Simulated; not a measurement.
Debugging vertical spin-state energies of BGeH5O2S, SMILES OB(S)[O][GeH3] (unnamed code through its Python package).

Contents of `bgeh5o2s.xyz`:
```text
10

O    -1.30550    0.87640   -1.42840
B    -0.30980   -0.06620   -1.18270
S     1.30950    0.06900   -2.09870
O    -0.49830   -1.19210   -0.30750
Ge   -0.07520   -0.68010    1.31790
H    -1.20850    1.64330   -0.76250
H     1.93120    0.84600   -1.05060
H    -0.31110   -1.80020    2.33790
H    -0.88930    0.59260    1.80280
H     1.43990   -0.33980    1.37470
```

The script, `spin_bgeh5o2s.py`:
```python
"""Gap between spin states of BGeH5O2S at one geometry."""

import dft as az

params = {
    "basis_set": "def2-SVP",
    "xc": "pbe",
    "occupations": "fermi_dirac",
    "sigma": 0.1,
}

molecule = az.Crystal.molecule_from_extxyz("bgeh5o2s.xyz")

setup = (
    molecule.calculation()
    .basis(gaussian=params["basis_set"])
    .functional(params["xc"])
    .occupations(params["occupations"], width=params["sigma"])  # fractional filling near the Fermi level
)
found = {}
for unpaired in [0, 2]:
    report = setup.spin("collinear", total=unpaired).run(threads=1).report
    s = unpaired / 2
    found[unpaired] = report["free_energy_ev"]
    print(f"2S+1 = {unpaired + 1}: E = {found[unpaired]:.5f} eV, <S^2> = {abs(report['mean_field']['state']['spin_squared']):.3f} (pure state {s * (s + 1):.2f})")
lowest = min(found, key=found.get)
for unpaired, e in found.items():
    print(f"multiplicity {unpaired + 1}: {23.060548 * (e - found[lowest]):.1f} kcal/mol above the lowest")
```

```console
$ python spin_bgeh5o2s.py
Traceback (most recent call last):
  File "spin_bgeh5o2s.py", line 22, in <module>
    report = setup.spin("collinear", total=unpaired).run(threads=1).report
             ~~~~~~~~~~~~~~~~~~~~~~~~~~~~~~~~~~~~~~~~~~~^^^^^^^^^^^
  ...
dft.RefusalError: invalid value for `basis.gaussian`: such a run doesn't read scf.occupations; remove what it names
$ echo $?
1
```
(Library frames cut from the traceback.)

Find the fault and give the corrected script.

The fault: in this program a Gaussian-basis run takes no smearing. Mended:

```diff
--- before
+++ after
@@ -7,4 +7,2 @@
     "xc": "pbe",
-    "occupations": "fermi_dirac",
-    "sigma": 0.1,
 }
@@ -17,3 +15,2 @@
     .functional(params["xc"])
-    .occupations(params["occupations"], width=params["sigma"])  # fractional filling near the Fermi level
 )
```

After the fix:

```console
$ python spin_bgeh5o2s.py
2S+1 = 1: E = -72174.73912 eV, <S^2> = 0.000 (pure state 0.00)
2S+1 = 3: E = -72171.02053 eV, <S^2> = 2.004 (pure state 2.00)
multiplicity 1: 0.0 kcal/mol above the lowest
multiplicity 3: 85.8 kcal/mol above the lowest
```

Notes:
- Total energies depend on the basis set; only differences at equal settings carry meaning.
- The geometry is a force-field or estimated start, not a minimum of this method, and the basis set is short of its limit. All parts are taken at fixed geometry, without zero-point energy.
- Finished in 23 s on 1 thread of Arm Neoverse V1 (shared host), peak memory 0.28 GiB.
